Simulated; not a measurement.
# RbVBr3: the cost of one run

Computed with an electronic-structure code (DFT PBE, scalar-relativistic, plane waves, PAW, unless a step's input says otherwise).

1 further run of the same task is left out (set aside as unsound or not needed).

## (1) Starting point

It takes space group P6_3/mmc (No. 194, hexagonal). Conventional cell: a = 7.408 Å, b = 7.408 Å, c = 6.280 Å, α = 90.00°, β = 90.00°, γ = 120.00°. Rb (site symmetry -6m2) is surrounded by 12 Br at 3.70 to 3.80 Å. V (site symmetry -3m) is surrounded by 6 Br at 2.65 Å. Around Br (site symmetry mm2) lie 2 V at 2.65 Å and 4 Rb at 3.70 to 3.80 Å.

As a file:

```xyz
10
Lattice="7.4080 0.0000 0.0000 -3.7040 6.4155 0.0000 0.0000 0.0000 6.2800" Properties=species:S:1:pos:R:3 pbc="T T T"
Rb    0.0000    4.2770    4.7100
Rb    3.7040    2.1385    1.5700
V     0.0000    0.0000    0.0000
V     0.0000    0.0000    3.1400
Br    0.0000    2.1377    1.5700
Br    5.5567    1.0688    4.7100
Br    1.8527    5.3467    1.5700
Br    3.7040    4.2779    4.7100
Br   -1.8527    5.3467    1.5700
Br    1.8513    1.0688    4.7100
```

## (2) Structure reported for this formula (P6_3/mmc, No. 194)

Input file input.yaml:

```yaml
crystal:
  lattice:
    - [7.4080016492, 0.0, 0.0]
    - [-3.7040008246, 6.4155176195, 0.0]
    - [0.0, 0.0, 6.28]
  atoms:
    - { symbol: Rb, position: [0.3333333333, 0.6666666667, 0.75] }
    - { symbol: Rb, position: [0.6666666667, 0.3333333333, 0.25] }
    - { symbol: V, position: [0.0, 0.0, 0.0], spin: 2.78 }
    - { symbol: V, position: [0.0, 0.0, 0.5], spin: 2.78 }
    - { symbol: Br, position: [0.1666, 0.3332, 0.25] }
    - { symbol: Br, position: [0.8334, 0.1666, 0.75] }
    - { symbol: Br, position: [0.6668, 0.8334, 0.25] }
    - { symbol: Br, position: [0.8334, 0.6668, 0.75] }
    - { symbol: Br, position: [0.1666, 0.8334, 0.25] }
    - { symbol: Br, position: [0.3332, 0.1666, 0.75] }
basis:
  ecutwfc: 420
kpoints:
  mp_grid: { grid: [6, 6, 6] }
hamiltonian:
  xc: pbe
scf:
  occupations: { method: gaussian, width: 0.02 }
output:
  forces: true
  stress: true
  eigenvalues: true
  populations: true
magnetization:
  spin_polarized: true
relax:
  adjacent_minimum: "off"
  f_tol: 0.01
  max_steps: 80
  cell: { stress_tol: 0.05 }
```

On the command line:

```
dft run input.yaml --threads 1 --pin off --max-ram 2560MiB --backend cpu --events-out ev --progress --plain --runs-dir out
```

What time and memory should one allow on 1 thread of Arm Neoverse V2, shared host?

About 7.3 min, with a peak of 1 GiB.
